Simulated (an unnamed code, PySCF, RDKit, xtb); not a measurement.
# CH5FN2OW: which of the isomers drawn lies lowest?, part 2 of 2

A sample of isomers of CH5FN2OW is drawn. Aim: find which of them has the lowest free energy at 298.15 K, then its properties. The sample is small against all isomers, and the most stable one of this formula need not be in it. One structure proposed beforehand is put among the starts (marked given), to see whether the search confirms or beats it.

xtb, the unnamed code and PySCF; isolated molecules. Earlier steps stand in the parts before.

**11. c479 at CCSD(T)/def2-SVP**

Contents of input.yaml:

```yaml
crystal:
  periodic: [false, false, false]
  atoms:
    - {symbol: C, position_ang: [-0.082813, -0.997331, 1.363820]}
    - {symbol: F, position_ang: [-0.330399, 2.055103, 0.887496]}
    - {symbol: "N", position_ang: [1.654549, 0.614801, -0.549664]}
    - {symbol: "N", position_ang: [-0.919523, -0.182794, -1.654189]}
    - {symbol: O, position_ang: [-1.693531, 0.864556, -1.067063]}
    - {symbol: W, position_ang: [-0.028436, 0.488591, -0.112579]}
    - {symbol: H, position_ang: [0.306103, -1.951272, 0.973651]}
    - {symbol: H, position_ang: [-1.131553, -1.129543, 1.680221]}
    - {symbol: H, position_ang: [0.526421, -0.696837, 2.231286]}
    - {symbol: H, position_ang: [2.443957, 0.928381, -1.108211]}
    - {symbol: H, position_ang: [-0.744783, 0.006336, -2.644777]}
basis:
  gaussian:
    orbitals: def2-SVP
correlation:
  method: ccsd_t
  frozen_orbitals: {H: 0, "N": 1, W: 0, F: 1, O: 1, C: 1}
```

Run with:

```bash
$ dft run input.yaml --threads 2 --pin off --max-ram 6090MiB --events-out events.jsonl --progress --plain --runs-dir runs
```

Output (excerpt; [...] marks lines left out):

```text
Warning: RAYON_NUM_THREADS=2 ignored (pool sized by the plan → 2); use --threads N
Functional definition: HF
  name "HF"
[...]
1265 factors; integrals over basis functions are off by at most 1.1e-3 eV
[...]
mean field -10614.40190740 eV, -390.0720753968 hartree, gradient 4.4e-6 eV, S^2 0.000000; 0 other end points of the search recorded, 0 dependent functions left out
5 core orbitals not correlated: weight in the atoms' cores, before any rotation towards them, 1.000 or more for the frozen orbitals, at most 0.000 for the correlated occupied ones
reference -10614.40190740 eV, -390.0720753968 hartree; 23, 23 occupied and 99, 99 virtual orbitals, 1265 factors
second order -33.97715022 eV of doubles, -0.00000000 eV of singles
cycle   1  -31.63483850 eV  change     2.3e0 eV  update   2.6e-1
[...]
cycle  14  -33.41997857 eV  change   -2.9e-6 eV  update   1.9e-5
perturbative correction -1.47840827 eV, -0.0543305020 hartree
Total energy: -10649.30029424 eV, -391.3545674584 hartree
```

It took 46 s on 2 threads of Arm Neoverse V2, shared host; peak memory 1 GiB.

**12. The ranking**

Energies in kcal/mol from c848a; G adds the thermal terms to the CCSD(T)/def2-SVP energy. The columns left of the relaxed level are at the tight-binding geometries.

```tsv
label	SMILES	spin	r2SCAN-D4/def2-SVP	PBE0-D4/def2-SVP	HF/def2-SVP	MP2/def2-SVP	CCSD(T)/def2-SVP	G	share at equilibrium	T1
c848a	C[O][W](=[NH])(=[NH])[F]	singlet	0.0	0.0	0.0	0.0	0.0	0.0	100.0 %	0.019
c479	[CH3][W]1([NH])([F])[NH][O]1 ‡	singlet	57.8	52.2	67.2	60.7	56.2	54.9	< 0.1 %	0.024
c848at	C[O][W](=[NH])(=[NH])[F]	triplet	85.4	59.6	30.9	95.3	62.6	62.2	< 0.1 %	0.035
```

‡ marks the bonded skeleton alone, with all bonds drawn single: no Lewis structure was assigned that passes a check against the bond lengths.

Lowest found: c848a, `C[O][W](=[NH])(=[NH])[F]`, a singlet. Bond lengths: C1–O5 1.393 Å, F2–W6 1.887 Å, N3–W6 1.746 Å, N4–W6 1.746 Å, O5–W6 1.871 Å, C1–H7 1.104 Å, C1–H8 1.104 Å, C1–H9 1.102 Å, N3–H10 1.014 Å, N4–H11 1.014 Å. Some angles: C1–O5–W6 143.9°, F2–W6–N3 109.1°, F2–W6–N4 109.1°, F2–W6–O5 114.0°, N3–W6–N4 108.9°, N3–W6–O5 107.8°, N4–W6–O5 107.7°, O5–C1–H7 110.9°, O5–C1–H8 110.9°, O5–C1–H9 109.1°.

```xyz
11

C    -0.1101   -1.2558    1.5583
F    -0.5875    2.8888   -0.2388
N     1.5382    0.9906   -1.0427
N    -1.1563    0.3800   -1.7053
O    -0.2597    0.0344    1.0543
W    -0.1155    1.0795   -0.4907
H     0.9326   -1.6017    1.4522
H    -0.7744   -1.9636    1.0331
H    -0.3725   -1.2566    2.6281
H     2.3066    0.7716   -1.6668
H    -1.4015   -0.0672   -2.5816
```

**13. Density, orbitals and dipole (PBE0/def2-SVPD)**

Contents of input.yaml:

```yaml
crystal:
  periodic: [false, false, false]
  atoms:
    - {symbol: C, position_ang: [-0.110095, -1.255771, 1.558287]}
    - {symbol: F, position_ang: [-0.587472, 2.888812, -0.238835]}
    - {symbol: N, position_ang: [1.538204, 0.990579, -1.042656]}
    - {symbol: "N", position_ang: [-1.156304, 0.380009, -1.705287]}
    - {symbol: O, position_ang: [-0.259725, 0.034396, 1.054336]}
    - {symbol: W, position_ang: [-0.115513, 1.079453, -0.490732]}
    - {symbol: H, position_ang: [0.932633, -1.601660, 1.452176]}
    - {symbol: H, position_ang: [-0.774357, -1.963621, 1.033087]}
    - {symbol: H, position_ang: [-0.372470, -1.256603, 2.628083]}
    - {symbol: H, position_ang: [2.306581, 0.771587, -1.666827]}
    - {symbol: H, position_ang: [-1.401493, -0.067191, -2.581641]}
basis:
  gaussian:
    orbitals: def2-SVPD
hamiltonian:
  xc: pbe0
output: {forces: true, orbitals: {seedname: orbitals}}
```

Run with:

```bash
$ dft run input.yaml --threads 2 --pin off --max-ram 6090MiB --events-out events.jsonl --progress --plain --runs-dir runs
```

Output (excerpt; [...] marks lines left out):

```text
Warning: RAYON_NUM_THREADS=2 ignored (pool sized by the plan → 2); use --threads N
[... 2 set-up lines as earlier in the session ...]
[...]
1565 factors; their error is unknown
[...]
mean field -10675.49995814 eV, -392.3173873478 hartree, gradient 1.5e-5 eV, S^2 0.000000; 0 other end points of the search recorded, 0 dependent functions left out
[...]
reference -10675.50000299 eV, -392.3173889959 hartree; 28, 28 occupied and 153, 153 virtual orbitals, 1565 factors
Total energy: -10675.50000299 eV, -392.3173889959 hartree
Atom 0 at    -0.110095    -1.255771     1.558287 Å, force     0.024516    -0.184007     0.057290 eV/Å
Atom 1 at    -0.587472     2.888812    -0.238835 Å, force    -0.059955     0.206763     0.053928 eV/Å
Atom 2 at     1.538204     0.990579    -1.042656 Å, force     0.257159     0.002460    -0.082564 eV/Å
Atom 3 at    -1.156304     0.380009    -1.705287 Å, force    -0.169171    -0.092631    -0.187243 eV/Å
Atom 4 at    -0.259725     0.034396     1.054336 Å, force    -0.030053     0.023961     0.112851 eV/Å
Atom 5 at    -0.115513     1.079453    -0.490732 Å, force     0.042330    -0.153757    -0.042000 eV/Å
Atom 6 at     0.932633    -1.601660     1.452176 Å, force    -0.045776     0.047333    -0.008909 eV/Å
Atom 7 at    -0.774357    -1.963621     1.033087 Å, force     0.022279     0.060842     0.006387 eV/Å
Atom 8 at    -0.372470    -1.256603     2.628083 Å, force     0.004721     0.026635    -0.041619 eV/Å
Atom 9 at     2.306581     0.771587    -1.666827 Å, force    -0.103987     0.013419     0.045480 eV/Å
Atom 10 at    -1.401493    -0.067191    -2.581641 Å, force     0.057936     0.048983     0.086398 eV/Å
Dipole moment:     0.159657    -0.646698    -0.067986 e Å
```

Wall time 7.8 s (2 threads of Arm Neoverse V2, shared host); peak memory 0.49 GiB.

**14. Electronic excitations (TD-PBE0/def2-SVPD)**

An in-house driver calls PySCF's response routines at TD-PBE0/def2-SVPD; it has no typed input.

Output:

```text
coarse grid: 47200 points
cycle   1  E = -392.0514831541  dE = -1.224e+01  |g| = 1.164e+00  |ddm| = 8.188e+00
cycle   2  E = -391.2639698073  dE =  7.875e-01  |g| = 2.323e+00  |ddm| = 3.004e+00
cycle   3  E = -392.2495422673  dE = -9.856e-01  |g| = 5.195e-01  |ddm| = 2.224e+00
cycle   4  E = -392.3124470015  dE = -6.290e-02  |g| = 1.539e-01  |ddm| = 6.540e-01
cycle   5  E = -392.3162287608  dE = -3.782e-03  |g| = 7.471e-02  |ddm| = 1.695e-01
cycle   6  E = -392.3174014807  dE = -1.173e-03  |g| = 1.110e-02  |ddm| = 7.152e-02
cycle   7  E = -392.3174225748  dE = -2.109e-05  |g| = 4.322e-03  |ddm| = 1.097e-02
cycle   8  E = -392.3174259825  dE = -3.408e-06  |g| = 8.718e-04  |ddm| = 3.835e-03
final grid: 98456 points
cycle   9  E = -392.3174208798  dE =  3.072e-08  |g| = 1.185e-03  |ddm| = 3.800e-03
cycle  10  E = -392.3174203958  dE =  4.840e-07  |g| = 1.983e-03  |ddm| = 2.517e-03
cycle  11  E = -392.3174211207  dE = -7.249e-07  |g| = 4.751e-04  |ddm| = 1.732e-03
cycle  12  E = -392.3174211666  dE = -4.585e-08  |g| = 1.244e-04  |ddm| = 4.699e-04
cycle  13  E = -392.3174211699  dE = -3.302e-09  |g| = 1.020e-05  |ddm| = 1.149e-04
cycle  14  E = -392.3174211699  dE = -8.413e-12  |g| = 6.638e-06  |ddm| = 1.643e-05
converged SCF energy = -392.3174211699

Static polarisability (au): isotropic 73.746, principal 63.355 77.299 80.585

Singlet excitations
state   eV       nm        f      main configurations
  1   4.9344    251.3   0.01469   H->L 0.89
  2   5.1815    239.3   0.00033   H->L+1 0.71, H-2->L 0.23
  3   5.3782    230.5   0.00237   H-1->L 0.95
  4   5.3948    229.8   0.00826   H-2->L 0.75, H->L+1 0.22
  5   5.7962    213.9   0.00720   H->L+2 0.70, H-2->L+1 0.13
  6   5.9832    207.2   0.00041   H->L+3 0.74, H-2->L+1 0.10
  7   6.0986    203.3   0.00229   H-3->L 0.47, H-1->L+1 0.43
  8   6.3981    193.8   0.01029   H-1->L+2 0.59, H-2->L+1 0.20

Triplet excitations (Tamm-Dancoff, eV): 4.2084 4.7518 5.0069
```

The roots found:

```tsv
excited state	energy (eV)	strength
1	4.934	0.0147
2	5.181	0.0003
3	5.378	0.0024
4	5.395	0.0083
5	5.796	0.0072
6	5.983	0.0004
7	6.099	0.0023
8	6.398	0.0103
```

**15. The cation at the same geometry (PBE0/def2-SVPD)**

input.yaml, as its differences from that of step 13:

```diff
@@ -5,4 +5,4 @@
     - {symbol: F, position_ang: [-0.587472, 2.888812, -0.238835]}
-    - {symbol: N, position_ang: [1.538204, 0.990579, -1.042656]}
-    - {symbol: "N", position_ang: [-1.156304, 0.380009, -1.705287]}
+    - {symbol: "N", position_ang: [1.538204, 0.990579, -1.042656]}
+    - {symbol: N, position_ang: [-1.156304, 0.380009, -1.705287]}
     - {symbol: O, position_ang: [-0.259725, 0.034396, 1.054336]}
@@ -15,6 +15,5 @@
 basis:
-  gaussian:
-    orbitals: def2-SVPD
-hamiltonian:
-  xc: pbe0
-output: {forces: true, orbitals: {seedname: orbitals}}
+  gaussian: {orbitals: def2-SVPD}
+total_charge: 1
+magnetization: {spin_polarized: true, initial_magnetization: 1}
+hamiltonian: {xc: {name: PBE0}}
```

Run with:

```bash
$ dft run input.yaml --threads 2 --pin off --max-ram 6090MiB --events-out events.jsonl --progress --plain --runs-dir runs
```

Output:

```text
Warning: RAYON_NUM_THREADS=2 ignored (pool sized by the plan → 2); use --threads N
[... 2 set-up lines as earlier in the session ...]
  parameter a = 0.25
  parameter kappa = 0.804
  parameter beta = 0.06672455060314922
  exchange = (1 - a)*pbe_x(kappa = kappa, mu = beta*pi^2/3) + a*exact_x
  correlation = pbe_c(beta = beta)
1565 factors; their error is unknown
mean field evaluation 1: about -10645.7536 eV, gradient 7.4e1 eV
mean field evaluation 2: about -10545.8699 eV, gradient 1.8e2 eV
mean field evaluation 4: about -10664.7737 eV, gradient 1.8e1 eV
mean field evaluation 8: about -10665.9439 eV, gradient 2.4e-1 eV
mean field evaluation 16: about -10666.0085 eV, gradient 2.3e-2 eV
mean field evaluation 32: about -10666.0086 eV, gradient 1.8e-4 eV
mean field -10666.00855022 eV, -391.9685845403 hartree, gradient 9.2e-6 eV, S^2 0.806798; 6 other end points of the search recorded, 0 dependent functions left out
reference -10666.00859601 eV, -391.9685862230 hartree; 28, 27 occupied and 153, 154 virtual orbitals, 1565 factors
Total energy: -10666.00859601 eV, -391.9685862230 hartree
```

Wall time 19 s (2 threads of Arm Neoverse V2, shared host); peak memory 0.63 GiB.

Difference from the parent: 9.49 eV.

**16. The anion at the same geometry (PBE0/def2-SVPD)**

input.yaml, as its differences from that of step 15:

```diff
@@ -15,5 +15,11 @@
 basis:
-  gaussian: {orbitals: def2-SVPD}
-total_charge: 1
-magnetization: {spin_polarized: true, initial_magnetization: 1}
-hamiltonian: {xc: {name: PBE0}}
+  gaussian:
+    orbitals: def2-SVPD
+total_charge: -1
+magnetization:
+  spin_polarized: true
+  initial_magnetization: 1
+hamiltonian:
+  xc: pbe0
+scf:
+  lower_state_search: off
```

Run with:

```bash
$ dft run input.yaml --threads 2 --pin off --max-ram 6090MiB --events-out events.jsonl --progress --plain --runs-dir runs
```

Output (excerpt; [...] marks lines left out):

```text
Warning: RAYON_NUM_THREADS=2 ignored (pool sized by the plan → 2); use --threads N
[... 2 set-up lines as earlier in the session ...]
[...]
1565 factors; their error is unknown
[...]
mean field -10674.90603746 eV, -392.2955611654 hartree, gradient 7.2e-6 eV, S^2 0.754066; 0 other end points of the search recorded, 0 dependent functions left out
reference -10674.90609048 eV, -392.2955631140 hartree; 29, 28 occupied and 152, 153 virtual orbitals, 1565 factors
Total energy: -10674.90609048 eV, -392.2955631140 hartree
Checks for a lower state left out: stability, starts, cluster_reference, orbital_swaps, neighbouring_geometries, increment
```

Wall time 7.5 s (2 threads of Arm Neoverse V2, shared host); peak memory 0.55 GiB.

Parent less the species with the added electron: -0.59 eV. The extra electron isn't bound at this geometry, so the number measures the basis, not the molecule.

**17. The triplet at the same geometry (PBE0/def2-SVPD)**

Contents of input.yaml:

```yaml
crystal:
  periodic: [false, false, false]
  atoms:
    - symbol: C
      position_ang: [-0.110095, -1.255771, 1.558287]
    - symbol: F
      position_ang: [-0.587472, 2.888812, -0.238835]
    - symbol: "N"
      position_ang: [1.538204, 0.990579, -1.042656]
    - symbol: N
      position_ang: [-1.156304, 0.380009, -1.705287]
    - symbol: O
      position_ang: [-0.259725, 0.034396, 1.054336]
    - symbol: W
      position_ang: [-0.115513, 1.079453, -0.490732]
    - symbol: H
      position_ang: [0.932633, -1.601660, 1.452176]
    - symbol: H
      position_ang: [-0.774357, -1.963621, 1.033087]
    - symbol: H
      position_ang: [-0.372470, -1.256603, 2.628083]
    - symbol: H
      position_ang: [2.306581, 0.771587, -1.666827]
    - symbol: H
      position_ang: [-1.401493, -0.067191, -2.581641]
basis:
  gaussian: {orbitals: def2-SVPD}
magnetization: {spin_polarized: true, initial_magnetization: 2}
hamiltonian: {xc: {name: PBE0}}
```

Run with:

```bash
$ dft run input.yaml --threads 2 --pin off --max-ram 6090MiB --events-out events.jsonl --progress --plain --runs-dir runs
```

Output (excerpt; [...] marks lines left out):

```text
Warning: RAYON_NUM_THREADS=2 ignored (pool sized by the plan → 2); use --threads N
[... 7 set-up lines as earlier in the session ...]
1565 factors; their error is unknown
mean field evaluation 1: about -10658.7485 eV, gradient 5.7e1 eV
mean field evaluation 2: about -10622.4719 eV, gradient 1.1e2 eV
mean field evaluation 4: about -10671.1425 eV, gradient 6.2e0 eV
mean field evaluation 8: about -10671.3195 eV, gradient 4.7e-1 eV
mean field evaluation 16: about -10671.3867 eV, gradient 1.2e-2 eV
mean field evaluation 32: about -10671.3867 eV, gradient 3.2e-5 eV
mean field -10671.38667130 eV, -392.1662268446 hartree, gradient 1.4e-5 eV, S^2 2.017577; 6 other end points of the search recorded, 0 dependent functions left out
reference -10671.38672076 eV, -392.1662286623 hartree; 29, 27 occupied and 152, 154 virtual orbitals, 1565 factors
Total energy: -10671.38672076 eV, -392.1662286623 hartree
```

It took 22 s on 2 threads of Arm Neoverse V2, shared host; peak memory 0.66 GiB.

It lies 4.11 eV above the singlet.

**18. Results**

What follows sums up all 2 parts.

| quantity | value |
| --- | --- |
| lowest structure found | C[O][W](=[NH])(=[NH])[F], singlet |
| next finalist | [CH3][W]1([NH])([F])[NH][O]1 ‡, singlet, 54.9 kcal/mol higher in G |
| share at equilibrium, among the finalists | 100.0 % |
| funnel | 10 starts, 4 minima at GFN2-xTB, 7 screening runs, 3 relaxed, 3 ranked |
| dipole moment (PBE0/def2-SVPD) | 3.22 D |
| HOMO energy (PBE0/def2-SVPD) | -7.63 eV |
| LUMO energy (PBE0/def2-SVPD) | -1.17 eV |
| HOMO–LUMO gap (PBE0/def2-SVPD) | 6.46 eV |
| lowest excitation (TD-PBE0/def2-SVPD) | 4.93 eV (f = 0.015) |
| lowest triplet excitation, same level, Tamm-Dancoff | 4.21 eV |
| vertical ionisation energy | 9.49 eV |
| vertical electron affinity | -0.59 eV (unbound: the value depends on the basis) |
| vertical triplet less singlet | +4.11 eV |

The search ends on `C[O][W](=[NH])(=[NH])[F]`. The margin of 54.9 kcal/mol over the next finalist is beyond the usual error of the last level; it says nothing of structures that weren't ranked. r2SCAN-D4/def2-SVP, PBE0-D4/def2-SVP, HF/def2-SVP and MP2/def2-SVP already put its bonding pattern lowest among the structures in one piece. A large T1 diagnostic among the finalists warns that one reference determinant may not suffice. It concerns: the finalist [CH3][W]1([NH])([F])[NH][O]1 ‡ (singlet). Spin-orbit coupling, which matters for elements this heavy, is left out. The structure proposed beforehand is the winner. Lowest found is not proven lowest: the search is finite, and each finalist counts with one conformer. Only 1 drawn pattern was tried, so whole families of isomers are missing, and the result ranks this sample alone. The lowest isomer need not be the one that is made and kept in a bottle, which depends on barriers.

‡ marks the bonded skeleton alone, with all bonds drawn single: no Lewis structure was assigned that passes a check against the bond lengths.
